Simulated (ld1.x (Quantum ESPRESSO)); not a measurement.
**A TM potential for fluorine, from input to tests**

Task: generate the file, and judge it by its errors in other configurations, its logarithmic derivatives, its ghosts and its cutoff.

Method: ld1.x (Quantum ESPRESSO) 7.5, PBE, scalar-relativistic.

## Step 1: The design

The settings as typed:

```
element                 : fluorine (F, Z = 9)
type                    : norm-conserving Troullier–Martins (Kleinman–Bylander form)
frozen core             : [He]
valence charge          : 7
reference configuration : 2s2 2p3 (charge +2)
partial waves           : 2s (bound): rc 0.65 bohr; 3d channel at 0.5 Ry: rc 0.65 bohr; 2p (bound): rc 0.75 bohr
local potential         : the p channel
core correction         : a·sin(br)/r model core, default radius (core density twice the valence density)
```

The nodes and maxima of the atom's own shells, from an earlier all-electron run, set the scale for the radii.

All-electron outer shells of the reference configuration (PBE, scalar-relativistic, ld1.x):

| shell | level (eV) | outermost node (bohr) | outermost maximum (bohr) |
| --- | --- | --- | --- |
| 2s | -67.99 | 0.24 | 0.73 |
| 2p | -49.00 | – | 0.66 |
| 3d | -7.67 | – | 3.09 |
| 4f | -3.48 | – | 7.60 |

## Step 2: Generation

F.in reads:

```
 &input
   title='F', zed=9., rel=1, dft='PBE', iswitch=3,
   config='[He] 2s2 2p3 3d-2',
   nld=3, rlderiv=0.85, eminld=-7.0, emaxld=5.0, deld=0.02
 /
 &inputp
   pseudotype=2, tm=.true., lloc=1,
   nlcc=.true.,
   file_pseudopw='F.UPF', file_wfcaegen='ae.wfc', file_wfcncgen='nc.wfc', file_beta='beta', file_chi='chi'
 /
3
2S  1  0   2.00   0.00  0.65  0.65  0.0
3D  3  2  -2.00   0.50  0.65  0.65  0.0
2P  2  1   3.00   0.00  0.75  0.75  0.0
 &test
   configts(1)='2s2 2p3'
 /
```

Run with:

```bash
$ ld1.x < F.in > F.out
```

Output in F.out (without the banner and most projector matrices):

```text
     Program LD1 v.7.5
     --------------------------- All-electron run ----------------------------

     F
     scalar relativistic calculation

     atomic number is  9.00
     dft =PBE   lsd =0 sic =0 latt =0  beta=0.20 tr2=1.0E-14
     Exchange-correlation= PBE
                           (   1   4   3   4   0   0   0)
     mesh =1105 r(mesh) =  99.76081 a.u. xmin = -7.00 dx = 0.01250
     1 Ry =  13.60569312 eV, c = 137.03599908

     n l     nl                  e(Ry)          e(Ha)          e(eV)
     1 0     1S 1( 2.00)       -52.2029       -26.1015      -710.2567
     2 0     2S 1( 2.00)        -4.9973        -2.4987       -67.9919
     2 1     2P 1( 3.00)        -3.6017        -1.8008       -49.0033

     final scf error:  6.6E-15 reached in  15 iterations

     Etot =    -195.242940 Ry,     -97.621470 Ha,   -2656.415525 eV

     Ekin =     195.202557 Ry,      97.601278 Ha,    2655.866083 eV
     Encl =    -447.458701 Ry,    -223.729351 Ha,   -6087.985775 eV
     Eh   =      75.184471 Ry,      37.592236 Ha,    1022.936845 eV
     Exc  =     -18.171267 Ry,      -9.085633 Ha,    -247.232679 eV

     normalization and overlap integrals

     s(1S/1S) =  1.000000  <r> =   0.1762  <r2> =    0.0419  r(max) =   0.1139
     s(2S/2S) =  1.000000  <r> =   0.9180  <r2> =    1.0055  r(max) =   0.7336
     s(2P/2P) =  1.000000  <r> =   0.8963  <r2> =    1.0103  r(max) =   0.6556

     ------------------------ End of All-electron run ------------------------

     --------------------- Generating NC pseudopotential ---------------------

      Generating local pot.: lloc=1, matching radius rcloc =   0.7500

      Computing core charge for nlcc:

       r > 0.29 : true rho core
       r < 0.29 : rho core = a sin(br)/r    a=  17.11  b=   8.67

      Integrated core pseudo-charge :   0.86

      Wfc   2S  rcut= 0.656  Using Troullier-Martins method

      Wfc   3D  rcut= 0.656  Using Troullier-Martins method

     ------------------- End of pseudopotential generation -------------------

     [... the all-electron block is printed once more ...]


     Computing logarithmic derivative in   0.84708
     Computing logarithmic derivative in   0.84708
     Computing the partial wave expansion
     R is outside the sphere for l=    0 j= 0.00
       no projector for channel:   1
     R is outside the sphere for l=    2 j= 0.00

     ---------------------- Testing the pseudopotential ----------------------

     F
     scalar relativistic calculation

     atomic number is  9.00   valence charge is  7.00
     dft =PBE   lsd =0 sic =0 latt =0  beta=0.20 tr2=1.0E-14
     mesh =1105 r(mesh) =  99.76081 xmin = -7.00 dx = 0.01250

     n l     nl             e AE (Ry)        e PS (Ry)    De AE-PS (Ry)
     1 0     2S   1( 2.00)       -4.99731       -4.99739        0.00008
     2 1     2P   1( 3.00)       -3.60167       -3.60172        0.00004

     eps = 7.1E-15  iter =  8

     Etot =    -195.242940 Ry,     -97.621470 Ha,   -2656.415525 eV
     Etotps =   -46.542370 Ry,     -23.271185 Ha,    -633.241200 eV

     Ekin =      30.580896 Ry,      15.290448 Ha,     416.074284 eV
     Encl =     -98.021277 Ry,     -49.010639 Ha,   -1333.647421 eV
     Ehrt =      25.149074 Ry,      12.574537 Ha,     342.170577 eV
     Ecxc =      -9.536748 Ry,      -4.768374 Ha,    -129.754065 eV
     (Ecc =      -2.404075 Ry,      -1.202037 Ha,     -32.709107 eV)
     Epseu=       5.285686 Ry,       2.642843 Ha,      71.915425 eV

     ---------------------- End of pseudopotential test ----------------------
```

Run time: 0.92 s. Hardware: 1 thread of Neoverse-V1, shared host. (Generation and the later configuration tests together.)

All-electron and pseudo partial waves u(r) = r·R(r), from the program's wave files:

| r (bohr) | 2s AE | 2s PS |
| --- | --- | --- |
| 0.038 | -0.3550 | 0.0453 |
| 0.075 | -0.4814 | 0.0905 |
| 0.113 | -0.4711 | 0.1393 |
| 0.150 | -0.3788 | 0.1902 |
| 0.188 | -0.2372 | 0.2470 |
| 0.225 | -0.0779 | 0.3079 |
| 0.263 | 0.0916 | 0.3768 |
| 0.300 | 0.2520 | 0.4502 |
| 0.338 | 0.4057 | 0.5314 |
| 0.375 | 0.5410 | 0.6144 |
| 0.413 | 0.6636 | 0.7010 |
| 0.450 | 0.7663 | 0.7829 |
| 0.488 | 0.8549 | 0.8606 |
| 0.525 | 0.9253 | 0.9268 |
| 0.563 | 0.9824 | 0.9826 |
| 0.600 | 1.0244 | 1.0244 |
| 0.638 | 1.0549 | 1.0549 |
| 0.675 | 1.0737 | 1.0737 |
| 0.713 | 1.0832 | 1.0832 |
| 0.750 | 1.0841 | 1.0841 |
| 0.788 | 1.0776 | 1.0776 |
| 0.825 | 1.0652 | 1.0652 |
| 0.863 | 1.0473 | 1.0473 |
| 0.900 | 1.0255 | 1.0255 |
| 0.938 | 0.9997 | 0.9997 |
| 0.975 | 0.9718 | 0.9718 |

## Step 3: Testing the new file in other configurations

F.test.in reads:

```
 &input
   title='F', zed=9., rel=1, dft='PBE', iswitch=2,
   config='[He] 2s2 2p3 3d-2'
 /
 &test
   file_pseudo='F.UPF', nconf=8,
   configts(1)='2s2 2p3',
   configts(2)='2s2 2p5',
   configts(3)='2s2 2p4',
   configts(4)='2s2 2p2',
   configts(5)='2s2 2p4.5',
   configts(6)='2s2 2p5.3',
   configts(7)='2s1 2p6',
   configts(8)='2s1 2p5'
 /
```

Run with:

```bash
$ ld1.x < F.test.in > F.test.out
```

F.test.out, the pseudopotential blocks:

```text
     ---------------------- Testing the pseudopotential ----------------------

     F
     scalar relativistic calculation

     atomic number is  9.00   valence charge is  7.00
     dft =PBE   lsd =0 sic =0 latt =0  beta=0.20 tr2=1.0E-14
     mesh =1105 r(mesh) =  99.76081 xmin = -7.00 dx = 0.01250

     n l     nl             e AE (Ry)        e PS (Ry)    De AE-PS (Ry)
     1 0     2S   1( 2.00)       -4.99731       -4.99739        0.00008
     2 1     2P   1( 3.00)       -3.60167       -3.60172        0.00004

     eps = 3.6E-15  iter =  8

     Etot =    -195.242940 Ry,     -97.621470 Ha,   -2656.415526 eV
     Etotps =   -46.542370 Ry,     -23.271185 Ha,    -633.241197 eV

     Ekin =      30.580896 Ry,      15.290448 Ha,     416.074286 eV
     Encl =     -98.021277 Ry,     -49.010639 Ha,   -1333.647419 eV
     Ehrt =      25.149074 Ry,      12.574537 Ha,     342.170576 eV
     Ecxc =      -9.536748 Ry,      -4.768374 Ha,    -129.754065 eV
     (Ecc =      -2.404075 Ry,      -1.202037 Ha,     -32.709107 eV)
     Epseu=       5.285686 Ry,       2.642843 Ha,      71.915425 eV

     ---------------------- End of pseudopotential test ----------------------

     ---------------------- Testing the pseudopotential ----------------------

     F
     [...]
     n l     nl             e AE (Ry)        e PS (Ry)    De AE-PS (Ry)
     1 0     2S   1( 2.00)       -2.19758       -2.19791        0.00033
     2 1     2P   1( 5.00)       -0.81670       -0.81659       -0.00011

     eps = 5.6E-15  iter = 27

     Etot =    -199.489330 Ry,     -99.744665 Ha,   -2714.190600 eV
     Etotps =   -50.789299 Ry,     -25.394649 Ha,    -691.023614 eV
     dEtot_ae =      -4.246390 Ry
     dEtot_ps =      -4.246929 Ry,   Delta E=       0.000540 Ry

     [...]
     ---------------------- End of pseudopotential test ----------------------

     ---------------------- Testing the pseudopotential ----------------------

     F
     [...]
     n l     nl             e AE (Ry)        e PS (Ry)    De AE-PS (Ry)
     1 0     2S   1( 2.00)       -3.48292       -3.48339        0.00047
     2 1     2P   1( 4.00)       -2.08065       -2.08089        0.00024

     eps = 3.5E-16  iter =  9

     Etot =    -198.064175 Ry,     -99.032088 Ha,   -2694.800384 eV
     Etotps =   -49.363986 Ry,     -24.681993 Ha,    -671.631242 eV
     dEtot_ae =      -2.821235 Ry
     dEtot_ps =      -2.821616 Ry,   Delta E=       0.000381 Ry

     [...]
     ---------------------- End of pseudopotential test ----------------------

     ---------------------- Testing the pseudopotential ----------------------

     F
     [...]
     n l     nl             e AE (Ry)        e PS (Ry)    De AE-PS (Ry)
     1 0     2S   1( 2.00)       -6.70364       -6.70165       -0.00199
     2 1     2P   1( 2.00)       -5.34782       -5.34520       -0.00262

     eps = 1.3E-15  iter =  9

     Etot =    -190.786158 Ry,     -95.393079 Ha,   -2595.777923 eV
     Etotps =   -42.086375 Ry,     -21.043187 Ha,    -572.614302 eV
     dEtot_ae =       4.456782 Ry
     dEtot_ps =       4.455995 Ry,   Delta E=       0.000787 Ry

     [...]
     ---------------------- End of pseudopotential test ----------------------

     ---------------------- Testing the pseudopotential ----------------------

     F
     [...]
     n l     nl             e AE (Ry)        e PS (Ry)    De AE-PS (Ry)
     1 0     2S   1( 2.00)       -2.80814       -2.80856        0.00042
     2 1     2P   1( 4.50)       -1.41356       -1.41362        0.00006

     eps = 9.0E-15  iter = 17

     Etot =    -198.934914 Ry,     -99.467457 Ha,   -2706.647396 eV
     Etotps =   -50.234855 Ry,     -25.117427 Ha,    -683.480021 eV
     dEtot_ae =      -3.691974 Ry
     dEtot_ps =      -3.692485 Ry,   Delta E=       0.000511 Ry

     [...]
     ---------------------- End of pseudopotential test ----------------------

     ---------------------- Testing the pseudopotential ----------------------

     F
     [...]
     n l     nl             e AE (Ry)        e PS (Ry)    De AE-PS (Ry)
     1 0     2S   1( 2.00)       -1.86725       -1.86754        0.00029
     2 1     2P   1( 5.30)       -0.49676       -0.49659       -0.00017

     eps = 7.3E-15  iter = 17

     Etot =    -199.685554 Ry,     -99.842777 Ha,   -2716.860368 eV
     Etotps =   -50.985498 Ry,     -25.492749 Ha,    -693.693040 eV
     dEtot_ae =      -4.442614 Ry
     dEtot_ps =      -4.443129 Ry,   Delta E=       0.000515 Ry

     [...]
     ---------------------- End of pseudopotential test ----------------------

     ---------------------- Testing the pseudopotential ----------------------

     F
     [...]
     n l     nl             e AE (Ry)        e PS (Ry)    De AE-PS (Ry)
     1 0     2S   1( 1.00)       -2.23280       -2.23218       -0.00063
     2 1     2P   1( 6.00)       -0.84819       -0.84795       -0.00025

     eps = 4.5E-15  iter = 24

     Etot =    -198.106554 Ry,     -99.053277 Ha,   -2695.376983 eV
     Etotps =   -49.406500 Ry,     -24.703250 Ha,    -672.209678 eV
     dEtot_ae =      -2.863614 Ry
     dEtot_ps =      -2.864131 Ry,   Delta E=       0.000516 Ry

     [...]
     ---------------------- End of pseudopotential test ----------------------

     ---------------------- Testing the pseudopotential ----------------------

     F
     [...]
     n l     nl             e AE (Ry)        e PS (Ry)    De AE-PS (Ry)
     1 0     2S   1( 1.00)       -3.49542       -3.49467       -0.00075
     2 1     2P   1( 5.00)       -2.08974       -2.08965       -0.00008

     eps = 4.4E-15  iter =  6

     Etot =    -196.660171 Ry,     -98.330085 Ha,   -2675.697932 eV
     Etotps =   -47.960216 Ry,     -23.980108 Ha,    -652.531980 eV
     dEtot_ae =      -1.417231 Ry
     dEtot_ps =      -1.417846 Ry,   Delta E=       0.000616 Ry

     [...]
     ---------------------- End of pseudopotential test ----------------------
```

The tests as a table, with energies relative to 2s2 2p3.

| valence configuration | charge | ΔE all-electron (eV) | error AE − PS (meV) |
| --- | --- | --- | --- |
| 2s2 2p5 | 0 | -57.775 | +7.3 |
| 2s2 2p4 | +1 | -38.385 | +5.2 |
| 2s2 2p2 | +3 | 60.638 | +11 |
| 2s2 2p4.5 | +0.5 | -50.232 | +7.0 |
| 2s2 2p5.3 | -0.3 | -60.445 | +7.0 |
| 2s1 2p6 | 0 | -38.961 | +7.0 |
| 2s1 2p5 | +1 | -19.282 | +8.4 |

## Step 4: Scattering by logarithmic derivatives

Taken from the files of the generation run. The phase is arctan(r·u′/u) with u = r·R, unwrapped, with energies in Ry. A pole is an energy at which the radial function vanishes at the test radius. The pseudo phase is shifted by a multiple of π to meet the all-electron one at the reference energy. Levels narrower than the energy grid can be missing from the poles. The last column is the largest difference on the grid between −1 and +1 Ry.

```tsv
channel	radius (bohr)	reference (Ry)	poles AE	poles PS	window around the reference with phases within 0.05 rad (Ry)	largest difference near zero (rad)
s	0.85	-5.00	none	none	the whole range	0.005
p	0.85	-3.60	4.79	4.95	the whole range	0.003
d	0.85	0.50	none	none	the whole range	0.000
```

Phases (rad) along the scan:

| E (Ry) | s AE | s PS | d AE | d PS |
| --- | --- | --- | --- | --- |
| -7.00 | 0.270 | 0.269 | 1.206 | 1.206 |
| -6.48 | 0.121 | 0.120 | 1.198 | 1.198 |
| -5.96 | -0.043 | -0.044 | 1.189 | 1.189 |
| -5.44 | -0.214 | -0.214 | 1.180 | 1.180 |
| -4.92 | -0.382 | -0.382 | 1.170 | 1.170 |
| -4.40 | -0.539 | -0.540 | 1.160 | 1.160 |
| -3.88 | -0.680 | -0.681 | 1.149 | 1.149 |
| -3.36 | -0.803 | -0.804 | 1.137 | 1.137 |
| -2.84 | -0.907 | -0.909 | 1.124 | 1.124 |
| -2.32 | -0.996 | -0.998 | 1.110 | 1.110 |
| -1.80 | -1.071 | -1.073 | 1.095 | 1.095 |
| -1.28 | -1.135 | -1.138 | 1.079 | 1.079 |
| -0.76 | -1.189 | -1.193 | 1.062 | 1.062 |
| -0.24 | -1.236 | -1.240 | 1.042 | 1.042 |
| 0.28 | -1.277 | -1.282 | 1.021 | 1.022 |
| 0.80 | -1.313 | -1.318 | 0.998 | 0.998 |
| 1.32 | -1.345 | -1.350 | 0.973 | 0.973 |
| 1.84 | -1.373 | -1.379 | 0.945 | 0.945 |
| 2.36 | -1.398 | -1.405 | 0.913 | 0.914 |
| 2.88 | -1.421 | -1.428 | 0.879 | 0.879 |
| 3.40 | -1.442 | -1.449 | 0.839 | 0.839 |
| 3.92 | -1.460 | -1.469 | 0.795 | 0.795 |
| 4.44 | -1.478 | -1.487 | 0.745 | 0.745 |
| 4.96 | -1.494 | -1.504 | 0.688 | 0.688 |

## Step 5: Cutoff and ghost test in a Bessel basis

This step uses the generator's waves and projectors in a separate script. Basis: spherical Bessel functions vanishing at 20 bohr, q² up to the cutoff; potential fixed at the reference.

All-electron valence levels (Ry): 2s -4.9973, 2p -3.6017. The lowest levels of each channel (Ry) by cutoff; the last column sums, over occupied levels, occupation times the distance from the level at 400 Ry. A positive value at high cutoff is not a bound level.

| cutoff (Ry) | s #1 | d #1 | p #1 | f #1 | Σ f·Δε (mRy) |
| --- | --- | --- | --- | --- | --- |
| 8 | -4.5916 | -0.5506 | -1.8385 | -0.2556 | 6101.1 |
| 18 | -4.7363 | -0.5600 | -2.4029 | -0.2556 | 4118.6 |
| 35 | -4.8066 | -0.5627 | -2.9131 | -0.2556 | 2447.3 |
| 55 | -4.9221 | -0.5633 | -3.2058 | -0.2556 | 1338.2 |
| 90 | -4.9867 | -0.5635 | -3.4669 | -0.2556 | 425.8 |
| 140 | -4.9928 | -0.5636 | -3.5815 | -0.2556 | 69.7 |
| 200 | -4.9952 | -0.5636 | -3.6007 | -0.2556 | 7.4 |
| 230 | -4.9963 | -0.5636 | -3.6012 | -0.2556 | 3.6 |
| 400 | -4.9973 | -0.5636 | -3.6017 | -0.2556 | 0.0 |

The sum stays within 10 mRy from 200 Ry and within 1 mRy only somewhere over 300 Ry. The sum leaves out empty levels, which can need more. Ghost test: no level below the all-electron spectrum of its channel (s, d, p, f tested).

## Step 6: Summary of results

| quantity | value |
| --- | --- |
| cutoffs for 10 and 1 mRy, occupied levels | 200 Ry and over 300 Ry |
| bound ghosts | none found |
| largest test error (AE − PS) | +11 meV, for 2s2 2p2 |
| largest phase difference near zero energy, channels read | 0.005 rad |

In words: By total energies transferability is good: the largest error is 11 meV on 60.6 eV, for 2s2 2p2. It counts as very hard, with 200 Ry needed at the looser tolerance. The tighter tolerance needs over 300 Ry, and converged work needs a cutoff nearer that. It is free of bound ghosts as far as tested. Near zero energy the phases of the channels with partial waves agree within 0.005 rad. These are tests on the free atom; a crystal test is still owed.
